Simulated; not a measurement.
# Be2ZnSe3: further runs on a relaxed guess, part 3 of 3

This session takes a relaxed cell of Be2ZnSe3 and sets out to see whether it has a gap, which orbitals make up the states near it and how charge is shared, tighten the relaxation, test it by its phonons and get the carriers' masses.

DFT PBE, scalar-relativistic, plane waves, PAW.

## Step 4: Phonons at the zone centre

input.yaml

```yaml
crystal:
  lattice:
    - [-1.8873331271, 1.8873331271, 8.1260205434]
    - [1.8873331271, -1.8873331271, 8.1260205434]
    - [1.8873331271, 1.8873331271, -8.1260205434]
  atoms:
    - { symbol: Be, position: [0.3279807657, 0.3279807657, 0.0] }
    - { symbol: Be, position: [0.6720192343, 0.6720192343, 0.0] }
    - { symbol: Zn, position: [0.0, 0.0, 0.0] }
    - { symbol: Se, position: [0.4045091397, 0.9045091397, 0.5] }
    - { symbol: Se, position: [0.75, 0.25, 0.5] }
    - { symbol: Se, position: [0.0954908603, 0.5954908603, 0.5] }
basis:
  ecutwfc: 420
kpoints:
  mp_grid: { grid: [8, 8, 8] }
hamiltonian:
  xc: pbe
scf:
  occupations: { method: fixed }
output:
  eigenvalues: true
phonons:
  method: dfpt
  dielectric: true
  rigid_motions: translations
  eigenvectors: true
```

Command:

```bash
$ dft run input.yaml --threads 1 --pin off --max-ram 2560MiB --backend cpu --events-out ev --progress --plain --runs-dir out
```

The program printed:

```text
Warning: RAYON_NUM_THREADS=1 ignored (pool sized by the plan → 1); use --threads N
Engine: dft, x86_64-unknown-linux-gnu
Pseudopotentials: kind: paw
Pseudopotential: Be, paw, valence charge 2, recommended cutoff 420 eV (normal), Be.paw
Pseudopotential: Zn, paw, valence charge 12, recommended cutoff 420 eV (normal), Zn.paw
Pseudopotential: Se, paw, valence charge 16, recommended cutoff 420 eV (normal), Se.paw
Functional definition: PBE
  parameter kappa = 0.804
  parameter beta = 0.06672455060314922
  exchange = pbe_x(kappa = kappa, mu = beta*pi^2/3)
  correlation = pbe_c(beta = beta)
Crystal: 6 atoms, lattice volume = 115.780 Å³
Basis set: ecut = 420 eV, 2247 PW (Γ), exchange–correlation on 120×120×120 points (8 copies of the dense FFT grid, shifted against one another)
Bands: 39, of which v1, the nominal top of the filled ones, is band 32 counted from 1 (31 counted from 0)
Symmetry: 8 space group operations
k-points: 260 of 512 (irreducible under 1 space group operation, time reversal used)
Non-local potential: Be, projectors of the file, l = 0: 2, l = 1: 2, l = 2: 1
Non-local potential: Zn, projectors of the file, l = 0: 2, l = 1: 2, l = 2: 3, l = 3: 1
Non-local potential: Se, projectors of the file, l = 0: 2, l = 1: 2, l = 2: 3, l = 3: 1
PAW form: soft (Blöchl's): semilocal exchange-correlation on the pseudo side does not see the compensation charge
PAW one-centre angular grid: Be, 110 points (default); XC on 64 Gauss nodes
PAW one-centre angular grid: Zn, 590 points (default); XC on 64 Gauss nodes
PAW one-centre angular grid: Se, 590 points (default); XC on 64 Gauss nodes
Initial density: superposition of atomic densities (neutral atoms: chi_scale 0, normalization atom), corrected by the library's trained network
Initial wavefunctions: pseudopotential atomic-orbital guess
Functional: x = pbe(κ = 0.804, μ = 0.2195149727645171), c = pbe(β = 0.06672455060314922)
SCF iter   1: F=—  HF=-19916.248059 eV  |F-HF|=—  |Δ(HF+E_count)|=         —  Δρ=6.55e-4  dr2=7.77e-4  ethr=1.77e-3  ⟨swp⟩=5.2  Hψ=36285  notcnv=0  defer=951
preconditioner: auto → Resta (q_TF=auto, 2.472 Å⁻¹)  ε∞=4.5  [insulator: Δε(μ)=2.645 eV  Ē_g=10.689 eV  n_scr=26 (ndim 8)  ℏωp=20.1 eV  f_vac=0.038  ε∞_Penn≈4.5]
SCF iter   2: F=—  HF=-19916.248031 eV  |F-HF|=—  |Δ(HF+E_count)|=   2.81e-5  Δρ=4.61e-4  dr2=3.55e-4  ethr=1.21e-6  ⟨swp⟩=2.0  Hψ=19012  notcnv=0  defer=1300
SCF iter   3: F=—  HF=-19916.248049 eV  |F-HF|=—  |Δ(HF+E_count)|=   1.81e-5  Δρ=2.12e-4  dr2=6.34e-5  ethr=5.55e-7  ⟨swp⟩=2.0  Hψ=14476  notcnv=0  defer=1300
SCF iter   4: F=—  HF=-19916.248067 eV  |F-HF|=—  |Δ(HF+E_count)|=   1.76e-5  Δρ=9.79e-5  dr2=8.88e-6  ethr=9.91e-8  ⟨swp⟩=2.0  Hψ=15600  notcnv=0  defer=771
SCF iter   5: F=—  HF=-19916.248067 eV  |F-HF|=—  |Δ(HF+E_count)|=   2.64e-7  Δρ=4.68e-5  dr2=2.61e-6  ethr=1.39e-8  ⟨swp⟩=2.0  Hψ=13228  notcnv=0  defer=563
SCF iter   6: F=—  HF=-19916.248008 eV  |F-HF|=—  |Δ(HF+E_count)|=   5.87e-5  Δρ=1.73e-5  dr2=5.13e-7  ethr=4.08e-9  ⟨swp⟩=2.0  Hψ=17892  notcnv=0  defer=555
SCF iter   7: F=—  HF=-19916.248008 eV  |F-HF|=—  |Δ(HF+E_count)|=   1.91e-7  Δρ=6.76e-6  dr2=7.99e-8  ethr=8.01e-10  ⟨swp⟩=2.0  Hψ=15821  notcnv=0  defer=555
SCF iter   8: F=—  HF=-19916.248008 eV  |F-HF|=—  |Δ(HF+E_count)|=   4.67e-8  Δρ=1.49e-6  dr2=4.26e-9  ethr=1.25e-10  ⟨swp⟩=2.9  Hψ=17458  notcnv=0  defer=555
SCF iter   9: F=—  HF=-19916.248008 eV  |F-HF|=—  |Δ(HF+E_count)|=   2.21e-9  Δρ=3.37e-7  dr2=1.89e-10  ethr=6.65e-12  ⟨swp⟩=2.0  Hψ=15834  notcnv=0  defer=555
SCF iter  10: F=-19916.248008 eV  HF=-19916.248008 eV  |F-HF|=1.82e-11  |Δ(HF+E_count)|=  1.09e-10  Δρ=1.13e-7  dr2=1.84e-11  ethr=1.00e-12  ⟨swp⟩=11.9  Hψ=64425  notcnv=0
SCF 1 converged in 10 iterations: F = -19916.248008 eV  dr2 = 1.84e-11
NSCF: frozen V_eff on 3 k-points
DFPT response loops at Γ: preconditioner auto → Resta (q_TF=auto, 2.472 Å⁻¹)  ε∞=4.8 (no band partly filled); β = 1.00, the filter's whole step (`scf.mixing.beta` (0.50) is not read by the response loops at its default; to damp them type it under 1.00, their step now; it binds the ground state too); Broyden in place of MSR1
the run's response loops start from zero, take more passes and end by a threshold: the memory limit or budget leaves too little room for the subspace of the ground state's own states beside the solves, or none could be made (phonons.method)
WARN: field response: the 8×8×8 k-mesh looks too coarse for the field response at k = (0.0000, 0.0000, 0.0000), direct gap 2.668 eV: take ε∞, Z* and everything formed from them as unconverged in the mesh. The response there varies over an interband length of 2.51 Å as this mesh's differences read it, which a coarse mesh reads short; the mesh's real-space period, 30.2 Å, is under 14 times that, 35.2 Å: for the points inside a basis there was no room: the run's memory limit does not hold the making of the basis; else type a denser kpoints.mp_grid, and compare
```

Wall time 32 min (1 thread of Intel Xeon Platinum 8375C at 2.90GHz (Ice Lake), shared host).

Time ran out before the run ended; nothing from it is used below.

## Step 5: Seeking the band edges over the whole zone

input.yaml

```yaml
crystal:
  lattice:
    - [-1.8871845524, 1.8871845524, 8.1287057657]
    - [1.8871845524, -1.8871845524, 8.1287057657]
    - [1.8871845524, 1.8871845524, -8.1287057657]
  atoms:
    - { symbol: Be, position: [0.3279990005, 0.3279990005, 0.0] }
    - { symbol: Be, position: [0.6720009995, 0.6720009995, 0.0] }
    - { symbol: Zn, position: [0.0, 0.0, 0.0] }
    - { symbol: Se, position: [0.4045472151, 0.9045472151, 0.5] }
    - { symbol: Se, position: [0.75, 0.25, 0.5] }
    - { symbol: Se, position: [0.0954527849, 0.5954527849, 0.5] }
basis:
  ecutwfc: 420
kpoints:
  mp_grid: { grid: [8, 8, 8] }
  band_path: { path: [VBM, CBM], npoints: 2 }
hamiltonian:
  xc: pbe
scf:
  occupations: { method: gaussian, width: 0.02 }
output:
  forces: false
  stress: false
  eigenvalues: true
checkpoint:
  read: start.run
  write: ck
  compress: false
  write_wavefunctions: false
  write_every: 100000
```

Command:

```bash
$ dft run input.yaml --threads 1 --pin off --max-ram 2560MiB --backend cpu --events-out ev --progress --plain --runs-dir out
```

The program printed, shortened:

```text
Warning: checkpoint.read: basis.xc_grid differs: saved 2, current 1 (points along each axis for each point of the dense box; where the key is left out runs that use forces, runs that use the stress, dielectric runs by a finite field, finite-displacement phonons, runs of [...]
Warning: RAYON_NUM_THREADS=1 ignored (pool sized by the plan → 1); use --threads N
[...]
[... 3 set-up lines as earlier in the session ...]
[...]
NSCF: frozen V_eff on 16 k-points
NSCF: frozen V_eff on 9 k-points
NSCF: frozen V_eff on 10 k-points
NSCF: frozen V_eff on 8 k-points
NSCF: frozen V_eff on 6 k-points
NSCF: frozen V_eff on 7 k-points
NSCF: frozen V_eff on 2 k-points
NSCF: frozen V_eff on 6 k-points
NSCF: frozen V_eff on 6 k-points
NSCF: frozen V_eff on 3 k-points
NSCF: frozen V_eff on 4 k-points
NSCF: frozen V_eff on 2 k-points
NSCF: frozen V_eff on 4 k-points
NSCF: frozen V_eff on 2 k-points
NSCF: frozen V_eff on 2 k-points
NSCF: frozen V_eff on 3 k-points
SCF converged after 3 iterations
Free energy (F): -19916.248089 eV
[...]
E sigma→0 (E₀):  -19916.248089 eV
Fermi energy:    8.101756 eV
[...]
--- Band table (eV; the first three rows and the last of 59) ---
[...]
```

Wall time 76 s (1 thread of Intel Xeon Platinum 8375C at 2.90GHz (Ice Lake), shared host); peak memory 0.49 GiB.

start.run is the saved state of the run that this one goes on from.

## Step 6: Eigenvalues a small step from each edge

input.yaml: that of step 5 with these lines changed.

```diff
@@ -16,3 +16,2 @@
   mp_grid: { grid: [8, 8, 8] }
-  band_path: { path: [VBM, CBM], npoints: 2 }
 hamiltonian:
@@ -25,2 +24,35 @@
   eigenvalues: true
+  eigenstates:
+    kpoints:
+      - [0.0, 0.0, 0.0]
+      - [-0.006007095, 0.006007095, 0.006007095]
+      - [0.006007095, -0.006007095, -0.006007095]
+      - [0.006007095, -0.006007095, 0.006007095]
+      - [-0.006007095, 0.006007095, -0.006007095]
+      - [0.025874474, 0.025874474, -0.025874474]
+      - [-0.025874474, -0.025874474, 0.025874474]
+      - [0.0, 0.0, 0.008495315]
+      - [0.0, 0.0, -0.008495315]
+      - [0.014048358, 0.022543674, -0.014048358]
+      - [-0.014048358, -0.022543674, 0.014048358]
+      - [0.022543674, 0.014048358, -0.014048358]
+      - [-0.022543674, -0.014048358, 0.014048358]
+      - [0.014938635, 0.014938635, -0.008002239]
+      - [-0.014938635, -0.014938635, 0.008002239]
+      - [0.5, 0.5, 0.5]
+      - [0.493992905, 0.506007095, 0.506007095]
+      - [0.506007095, 0.493992905, 0.493992905]
+      - [0.506007095, 0.493992905, 0.506007095]
+      - [0.493992905, 0.506007095, 0.493992905]
+      - [0.525874474, 0.525874474, 0.474125526]
+      - [0.474125526, 0.474125526, 0.525874474]
+      - [0.5, 0.5, 0.508495315]
+      - [0.5, 0.5, 0.491504685]
+      - [0.514048358, 0.522543674, 0.485951642]
+      - [0.485951642, 0.477456326, 0.514048358]
+      - [0.522543674, 0.514048358, 0.485951642]
+      - [0.477456326, 0.485951642, 0.514048358]
+      - [0.514938635, 0.514938635, 0.491997761]
+      - [0.485061365, 0.485061365, 0.508002239]
+    e_range: [-4.15294, 4.15294]
 checkpoint:
```

Command:

```bash
$ dft run input.yaml --threads 1 --pin off --max-ram 2560MiB --backend cpu --events-out ev --progress --plain --runs-dir out
```

The program printed, shortened:

```text
[...]
NSCF: frozen V_eff on 30 k-points
SCF converged after 3 iterations
Free energy (F): -19916.248089 eV
[...]
E sigma→0 (E₀):  -19916.248089 eV
Fermi energy:    8.101756 eV
[...]
--- Band table (eV; the first three rows and the last of 59) ---
[...]
```

Wall time 30 s (1 thread of Intel Xeon Platinum 8375C at 2.90GHz (Ice Lake), shared host); peak memory 0.49 GiB.

The search puts the valence top at k = (0.000, 0.000, 0.000) and the conduction bottom at (0.500, 0.500, 0.500), 2.65 eV apart.

Effective masses from the curvature, by central differences over 0.02 1/Å, in electron masses along Cartesian directions (n/a: flat, of the wrong sign, or not an extremum):

```tsv
carrier	band	x	y	z	[110]	[101]	[011]	[111]
hole	32	4.05	4.05	0.59	0.61	1.03	1.03	0.60
hole	31	0.15	0.15	0.59	0.19	0.24	0.24	0.25
electron	33	0.31	0.31	1.38	0.31	0.50	0.50	0.42
```

Spin-orbit coupling is left out. With atoms this heavy it splits and remixes the bands at the edges, so these masses, of holes above all, would change.

## Step 7: What came out

This closing draws on all 3 parts.

| quantity | value |
| --- | --- |
| gap | 2.65 eV, indirect on the path |
| Bader charges | Be +1.57, Zn +0.74, Se -1.56 to -1.16 e |
| gap over the zone | 2.65 eV, indirect |
| valence top, conduction bottom (fractional k) | (0.000, 0.000, 0.000), (0.500, 0.500, 0.500) |
| hole masses | 0.15 to 4.05 m0 along the directions sampled |
| electron masses | 0.31 to 1.38 m0 along the directions sampled |

What this shows: The gap is 2.65 eV, with the valence top at Γ and the conduction bottom at M on the path. Of the projected weight, the top eV of the valence band is Se 4p (96 %). Bader charges of up to 1.6 e point to polar bonding. The curvatures give 0.31 to 1.38 m0 for electrons and 0.15 to 4.05 m0 for holes. These cover the sampled directions only.
